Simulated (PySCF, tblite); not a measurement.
# C₅H₉GeNSe: geometry, infrared bands and NMR shifts

Aim: predict the infrared bands and NMR shifts of C₅H₉GeNSe (`Cc1cc[c]([GeH2][NH2])[se]1`).

Computed with tblite 0.8.0 and PySCF 2.14.0, with density-fitted response routines of our own, on a single molecule in the gas phase. Atoms are numbered from 0 throughout.

### Step 1. The molecule as given

17 atoms, charge 0, multiplicity 1; geometry from: force field or distance geometry start.

Bonds of the start (Å): C0–C1 1.50, C1–C2 1.38, C2–C3 1.31, C3–C4 1.36, C4–Ge5 1.92, Ge5–N6 1.86, C4–Se7 2.03, Se7–C1 1.78, C0–H8 1.10, C0–H9 1.10, C0–H10 1.13, C2–H11 1.14, C3–H12 1.13, Ge5–H13 1.56, Ge5–H14 1.56, N6–H15 1.04, N6–H16 1.04.

### Step 2. Optimising the geometry with GFN2-xTB

Job settings and geometry (Å):

```
{"job": {"kind": "relax", "xc": "GFN2-xTB", "basis": "xTB"}, "charge": 0, "multiplicity": 1}
C     -3.255200     0.869000    -0.346200
C     -1.853300     0.397300    -0.117600
C     -1.399300    -0.895800    -0.236700
C     -0.136200    -1.180900    -0.010500
C      0.737400    -0.215100     0.382800
Ge     2.607200    -0.387700     0.770400
N      3.612300     0.743600    -0.303900
Se    -0.481900     1.403900     0.390900
H     -3.668000     0.207600    -1.118500
H     -3.225100     1.919200    -0.678800
H     -3.867700     0.777300     0.599200
H     -2.153300    -1.685400    -0.551400
H      0.249200    -2.240900    -0.093700
H      3.083600    -1.839100     0.464200
H      2.776700    -0.075700     2.286700
H      3.398700     1.745000    -0.142500
H      3.568000     0.469700    -1.304200
```

Command:

```
OMP_NUM_THREADS=1 python probes_run.py task.json out
```

One launch serves the whole session: the jobs run in the order shown.

The log of the run:

```text
step      E/eV     max force
  0    -632.56149    6.215
  1    -633.05983    2.496
  2    -633.21182    1.027
  3    -633.30427    0.629
  4    -633.33128    0.553
  5    -633.36262    0.373
  6    -633.37086    0.203
  7    -633.37917    0.222
  8    -633.38811    0.336
  9    -633.39723    0.309
 10    -633.40307    0.187
 11    -633.40784    0.162
 12    -633.41247    0.233
 13    -633.41708    0.257
 14    -633.42061    0.171
 15    -633.42288    0.143
 16    -633.42446    0.105
 17    -633.42576    0.094
 18    -633.42692    0.071
 19    -633.42793    0.071
 20    -633.42881    0.062
 21    -633.42964    0.075
 22    -633.43042    0.062
 23    -633.43113    0.062
 24    -633.43174    0.064
 25    -633.43221    0.053
 26    -633.43258    0.045
 27    -633.43294    0.046
 28    -633.43331    0.058
 29    -633.43366    0.059
 30    -633.43391    0.037
 31    -633.43412    0.041
 32    -633.43437    0.046
 33    -633.43473    0.075
 34    -633.43513    0.086
 35    -633.43547    0.062
 36    -633.43571    0.039
 37    -633.43591    0.043
 38    -633.43612    0.051
 39    -633.43629    0.047
 40    -633.43641    0.024
 41    -633.43649    0.026
 42    -633.43656    0.027
 43    -633.43662    0.026
 44    -633.43666    0.014
 45    -633.43670    0.015
 46    -633.43674    0.020
 47    -633.43679    0.032
 48    -633.43686    0.032
 49    -633.43694    0.023
 50    -633.43703    0.027
 51    -633.43711    0.030
 52    -633.43718    0.021
 53    -633.43724    0.017
 54    -633.43728    0.013
 55    -633.43732    0.015
 56    -633.43736    0.016
 57    -633.43741    0.020
 58    -633.43746    0.020
 59    -633.43750    0.017
 60    -633.43754    0.019
 61    -633.43759    0.020
 62    -633.43764    0.024
 63    -633.43770    0.024
 64    -633.43778    0.023
 65    -633.43786    0.026
 66    -633.43795    0.024
 67    -633.43808    0.036
 68    -633.43823    0.039
 69    -633.43840    0.038
 70    -633.43854    0.028
 71    -633.43870    0.037
 72    -633.43891    0.046
 73    -633.43918    0.051
 74    -633.43941    0.035
 75    -633.43956    0.032
 76    -633.43969    0.037
 77    -633.43989    0.039
 78    -633.44021    0.050
 79    -633.44058    0.049
 80    -633.44084    0.038
 81    -633.44090    0.059
 82    -633.44115    0.046
 83    -633.44131    0.039
 84    -633.44178    0.026
 85    -633.44192    0.031
 86    -633.44201    0.027
 87    -633.44207    0.014
 88    -633.44210    0.009
```

The steps of the relaxation: (not every step is listed)

```
step  energy from step 0 (eV)  largest force (eV/Å)
   0                   0.0000                6.2147
   1                  -0.4983                2.4964
   2                  -0.6503                1.0271
   3                  -0.7428                0.6290
   4                  -0.7698                0.5533
   5                  -0.8011                0.3729
   6                  -0.8094                0.2030
   7                  -0.8177                0.2223
   8                  -0.8266                0.3362
  15                  -0.8614                0.1433
  22                  -0.8689                0.0619
  29                  -0.8722                0.0585
  36                  -0.8742                0.0390
  43                  -0.8751                0.0259
  50                  -0.8755                0.0266
  57                  -0.8759                0.0201
  64                  -0.8763                0.0233
  71                  -0.8772                0.0367
  78                  -0.8787                0.0497
  83                  -0.8798                0.0393
  84                  -0.8803                0.0257
  85                  -0.8804                0.0311
  86                  -0.8805                0.0271
  87                  -0.8806                0.0142
  88                  -0.8806                0.0086
```

Distances of close pairs at the start and the end, largest changes first:

```
   bond  before (Å)  after (Å)  change (Å)
 C4–Se7       2.027      1.874      -0.152
 C1–Se7       1.776      1.879      +0.103
  C2–C3       1.314      1.416      +0.101
Ge5–H14       1.557      1.498      -0.059
 C2–H11       1.136      1.078      -0.058
Ge5–H13       1.558      1.500      -0.058
 C3–H12       1.131      1.079      -0.052
 Ge5–N6       1.856      1.811      -0.045
```

The final coordinates are the input of the step that follows.

### Step 3. Infrared spectrum with GFN2-xTB

Job settings and geometry (Å):

```
{"job": {"kind": "ir", "xc": "GFN2-xTB", "basis": "xTB"}, "charge": 0, "multiplicity": 1}
C     -3.241653     0.856832    -0.256890
C     -1.870697     0.289653    -0.103549
C     -1.459887    -0.963335    -0.428808
C     -0.098210    -1.243546    -0.161425
C      0.623142    -0.229430     0.387024
Ge     2.524100    -0.284101     0.843338
N      3.619313     0.619489    -0.281334
Se    -0.453568     1.286687     0.622572
H     -3.857117     0.185698    -0.852545
H     -3.207687     1.830681    -0.745065
H     -3.716111     0.987911     0.716775
H     -2.123149    -1.694698    -0.861777
H      0.347271    -2.204099    -0.371280
H      2.963804    -1.716631     0.778240
H      2.785004     0.310585     2.193720
H      3.578983     1.628604    -0.233360
H      3.579462     0.351729    -1.255547
```

The log of the run:

```text
mode    cm-1     km/mol
  1      29.5      1.61
  2      49.4      0.35
  3      66.5      0.28
  4     100.1      1.18
  5     147.3      6.36
  6     202.2     42.59
  7     230.1      2.92
  8     276.1      7.69
  9     280.0      7.14
 10     392.6     12.60
 11     410.9     23.50
 12     464.2     32.00
 13     507.4      1.18
 14     547.2     30.50
 15     554.4    265.93
 16     624.2     12.11
 17     651.3    100.34
 18     664.2     36.02
 19     728.6    314.23
 20     793.5    156.40
 21     796.8      5.73
 22     819.3     66.17
 23     845.1      0.36
 24     866.7     60.52
 25     985.8      0.25
 26    1023.7      4.60
 27    1074.6      3.22
 28    1141.1     34.29
 29    1188.2      5.54
 30    1299.1      3.03
 31    1399.2      6.68
 32    1461.8     50.22
 33    1468.7     12.31
 34    1476.6      5.22
 35    1496.0     28.51
 36    1567.2      6.84
 37    1974.5    305.92
 38    2035.7    440.60
 39    2984.9     18.78
 40    3005.8     12.96
 41    3029.4     20.43
 42    3071.9     25.83
 43    3095.1     43.49
 44    3413.4      6.44
 45    3437.8      1.65
```

Hardware: 1 thread of Arm Neoverse V1, shared host.

Which atoms move in the most intense modes:

```
cm⁻¹  km/mol                                  atoms
 554   265.9            N6 47 %, H16 23 %, H15 22 %
 651   100.3  N6 34 %, H15 17 %, Ge5 17 %, H16 14 %
 729   314.2            H13 47 %, H14 30 %, N6 11 %
 794   156.4                     H13 50 %, H14 41 %
 819    66.2  H16 33 %, H15 26 %, H14 19 %, N6 12 %
 867    60.5                       C4 64 %, C3 15 %
1974   305.9                     H13 57 %, H14 42 %
2036   440.6                     H14 57 %, H13 42 %
```

### Step 4. NMR shieldings: PBE0/pcSseg-1

Same as in step 3 but for these lines:

```diff
@@ -1,2 +1,2 @@
-{"job": {"kind": "ir", "xc": "GFN2-xTB", "basis": "xTB"}, "charge": 0, "multiplicity": 1}
+{"job": {"kind": "nmr", "xc": "PBE0", "basis": "pcSseg-1"}, "charge": 0, "multiplicity": 1}
 C     -3.241653     0.856832    -0.256890
```

Level: GIAO PBE0/pcSseg-1 NMR shielding, non-relativistic, gas phase.

The log of the run:

```text
coarse grid: 68016 points
cycle   1  E = -4727.7842413503  dE = -5.167e-01  |g| = 1.197e+00  |ddm| = 4.317e+00
cycle   2  E = -4727.6877829206  dE =  9.646e-02  |g| = 1.233e+00  |ddm| = 1.458e+00
cycle   3  E = -4727.8854414617  dE = -1.977e-01  |g| = 2.492e-01  |ddm| = 1.134e+00
cycle   4  E = -4727.8993572576  dE = -1.392e-02  |g| = 1.028e-01  |ddm| = 3.870e-01
cycle   5  E = -4727.9019504490  dE = -2.593e-03  |g| = 2.263e-02  |ddm| = 1.232e-01
cycle   6  E = -4727.9020446689  dE = -9.422e-05  |g| = 6.048e-03  |ddm| = 2.037e-02
cycle   7  E = -4727.9020517547  dE = -7.086e-06  |g| = 1.543e-03  |ddm| = 6.538e-03
final grid: 141496 points
cycle   8  E = -4727.9020594955  dE =  6.520e-07  |g| = 2.183e-03  |ddm| = 4.510e-03
cycle   9  E = -4727.9020568597  dE =  2.636e-06  |g| = 3.787e-03  |ddm| = 6.275e-03
cycle  10  E = -4727.9020606122  dE = -3.753e-06  |g| = 4.249e-04  |ddm| = 4.170e-03
cycle  11  E = -4727.9020606376  dE = -2.536e-08  |g| = 8.496e-05  |ddm| = 3.651e-04
cycle  12  E = -4727.9020606393  dE = -1.741e-09  |g| = 2.024e-05  |ddm| = 9.332e-05
cycle  13  E = -4727.9020606395  dE = -1.219e-10  |g| = 4.461e-06  |ddm| = 2.380e-05
converged SCF energy = -4727.9020606395

GIAO shielding tensors (ppm)
atom      isotropic    diamagn.    paramagn.     s11        s22        s33       span
  0 C      165.848     243.472     -77.623    149.822    157.910    189.813     39.992
  1 C       17.299     265.482    -248.183    -68.537      1.815    118.618    187.155
  2 C       54.454     253.545    -199.091    -22.428     56.075    129.715    152.143
  3 C       45.714     253.043    -207.329    -37.165     41.901    132.405    169.570
  4 C       28.122     265.818    -237.697    -44.436     -1.393    130.195    174.631
  5 Ge    1412.521    2753.290   -1340.769   1298.166   1431.204   1508.193    210.027
  6 N      253.803     321.074     -67.271    236.836    254.264    270.310     33.474
  7 Se    1105.281    2999.512   -1894.230    713.300   1271.600   1330.944    617.644
  8 H       28.987      27.738       1.250     23.773     27.593     35.597     11.823
  9 H       28.862      28.206       0.656     22.984     28.415     35.185     12.201
 10 H       28.816      27.155       1.661     23.762     27.122     35.565     11.803
 11 H       24.762      33.119      -8.357     21.681     24.756     27.850      6.169
 12 H       24.558      33.287      -8.729     20.589     23.998     29.087      8.498
 13 H       26.829      28.344      -1.515     19.324     22.567     38.594     19.270
 14 H       26.820      28.181      -1.360     19.785     22.672     38.004     18.219
 15 H       31.475      31.903      -0.428     23.534     27.667     43.226     19.692
 16 H       31.621      32.481      -0.860     23.939     27.665     43.258     19.319
```

Run time: 86 s. Hardware: 1 thread of Arm Neoverse V1, shared host; peak memory 1 GiB.

Shifts follow as δ = σ(reference) − σ, with reference shieldings (ppm) from runs at the same level and on the same kind of geometry: 1H TMS 31.72, 13C TMS 186.9, 15N NH3 267.7, 77Se Me2Se 1758, 73Ge GeMe4 1331. The references are single molecules in the gas phase, so shifts against H2O, NH3, PH3, H3PO4 or CFCl3 are not on the usual liquid scales and can be off by tens of ppm. Atoms listed in one row are averaged.

```
      atoms                                      environment  σ (ppm)  δ (ppm)
         C1                      substituted aromatic carbon     17.3    169.6
         C4                      substituted aromatic carbon     28.1    158.8
         C3                                      aromatic CH     45.7    141.2
         C2                                      aromatic CH     54.5    132.5
         C0                methyl carbon on an aromatic ring    165.8     21.1
        H12                       hydrogen on an aromatic CH    24.56     7.16
        H11                       hydrogen on an aromatic CH    24.76     6.95
   H13, H14           hydrogen on a germanium bonded to C, N    26.82     4.89
H8, H9, H10  hydrogen on a methyl carbon on an aromatic ring    28.89     2.83
   H15, H16              hydrogen on a nitrogen bonded to Ge    31.55     0.17
        Ge5                    germanium bonded to C, N, 2 H     1413      -82
         N6                       nitrogen bonded to Ge, 2 H    253.8     13.9
        Se7     selenium bonded to 2 C, in a 5-membered ring     1105      653
```

The run also stored atomic charges by several schemes (e):

```
atoms  Mulliken    IAO  Hirshfeld  ESP fit
   C0     -0.12  -0.42      -0.12    -0.46
   C1     -0.46  -0.14      -0.03     0.12
   C2      0.01  -0.20      -0.08    -0.27
   C3     -0.02  -0.17      -0.08    -0.04
   C4     -0.61  -0.45      -0.15    -0.53
  Ge5      0.76   0.77       0.36     0.89
   N6     -0.66  -0.81      -0.33    -1.09
  Se7      0.22   0.33       0.11     0.08
```

Mayer bond orders: C0–C1 1.06, C1–C2 1.56, C2–C3 1.26, C3–C4 1.59, C4–Ge5 0.73, Ge5–N6 1.00, C4–Se7 1.14, Se7–C1 1.17.

Ring of atoms C1, C2, C3, C4, Se7: NICS(0) -10.8, NICS(1) -10.1, NICS(1)zz -21.3 ppm (means of both faces).

Orbitals, density, ELF and potential are computed afterwards from the orbital file.

Frontier orbitals at PBE0/pcSseg-1, with the share of their density that lies nearest to each atom:

```
orbital  energy (eV)                                                 lies on
   HOMO        -6.55  C1, C4 about 26 % each; C2, C3 about 11 % each; N6 9 %
   LUMO        -0.73               C1, C4 about 22 % each; Se7 16 %; C3 12 %
```

ELF in a plane through or near 7 of the atoms.

Ten even steps from ' ' (0.00) to '@' (1.00):
```
                                                        
                                                        
                                                        
                          ::----..                      
          ..====      ..==##%%##++      ====..          
          ++%%%%::    ..++%%@@%%##..  ..@@@@**          
      ..::**%%%%--    ..++%%##**##..  ++@@@@##          
      ==**####**--..  ..==##----**--..==@@%%++          
    ::##%%%%##%%**--::==++**++++##**##%%::::++::        
    ..##%%%%%%%%::::==##****::::++::--@@--##@@##::      
      ..==----::..::++##++##::..**%%**--++@@@@@@++      
            ..--::::--++##%%++##--++++....%%@@@@::      
          ::##@@##::  ..++::--@@::--%%**    ....        
          ##@@@@%%::  ==@@@@++**++@@@@@@::              
          ==%%@@**    @@@@@@##....@@@@@@==              
            ::==..    @@@@@@**    **@@%%..              
                      ::####..                          
                                                        
                                                        
                                                        
```
The map spans 13.0 Å across and 9.6 Å up, centred on the molecule. Atoms in the plane (x, y in Å): C0 (3.3, 0.7), C1 (1.9, 0.2), C2 (1.4, -1.1), C3 (0.0, -1.3), H8 (3.9, -0.1), H11 (2.1, -1.9), H12 (-0.4, -2.2).

log10 of the density (e/Å³) in the same plane.

Ten even steps from '0' (-4.0) to '9' (1.0):
```
0000000000000000000000000000
0000000000000000000000000000
0000000000001222210000000000
0000011100023343322122100000
0001234432234555543344321000
0002355543345666644455532000
0023567754456777755677643100
0034577765556788766788753200
0035688876666777777898754200
0034678877677766798888764200
0024566777778877788777754200
0013456666677888887656653200
0002345665567898887644432100
0001345555467887788643211000
0001234444467866566642100000
0000123333356654455431000000
0000011111234433233210000000
0000000000122221111100000000
0000000000000000000000000000
0000000000000000000000000000
```
The map spans 13.0 Å across and 9.6 Å up, centred on the molecule. Atoms in the plane (x, y in Å): C0 (3.3, 0.7), C1 (1.9, 0.2), C2 (1.4, -1.1), C3 (0.0, -1.3), H8 (3.9, -0.1), H11 (2.1, -1.9), H12 (-0.4, -2.2).

On the surface of density 0.002 e/bohr³ the electrostatic potential runs from -1.48 V near N6 to 1.29 V near H15.

### Step 5. What came out

| quantity | value |
| --- | --- |
| strongest single infrared mode (GFN2-xTB) | 2036 cm⁻¹, 441 km/mol |
| zero-point energy (GFN2-xTB) | 75.3 kcal/mol |
| 13C shifts against TMS (PBE0/pcSseg-1) | 169.6, 158.8, 141.2, 132.5, 21.1 ppm |
| 1H shifts against TMS (PBE0/pcSseg-1, means over atoms taken as alike) | 7.16, 6.95, 4.89, 2.83, 0.17 ppm |
| 73Ge shifts against GeMe4 (PBE0/pcSseg-1) | -82 ppm |
| 15N shifts against NH3 (PBE0/pcSseg-1) | 13.9 ppm |
| 77Se shifts against Me2Se (PBE0/pcSseg-1) | 653 ppm |
| surface potential, least and greatest | -1.48 V and 1.29 V |

**Reading.** Over 88 steps the energy fell by 0.881 eV; of the close pairs, C4–Se7 changed most, 2.027 to 1.874 Å. All 45 modes are real, so the xTB geometry is a minimum. The strongest single mode, at 2036 cm⁻¹, moves mainly H14 and H13. GFN2-xTB is a fitted tight-binding method: band positions and strengths are rough. Its intensities can rank the bands wrongly. At PBE0/pcSseg-1: Shielding is most anisotropic at Se7 (span 618 ppm, paramagnetic term -1894 ppm). NICS(1)zz of -21 ppm above the planar ring from C1 marks a diatropic (aromatic) ring current. By nearest atom (PBE0/pcSseg-1), the HOMO sits on C1, C4 about 26 % each; C2, C3 about 11 % each and the LUMO on C1, C4 about 22 % each; Se7 16 %. Spin-orbit coupling is left out, which matters for shieldings and couplings at and beside the heavy atoms.
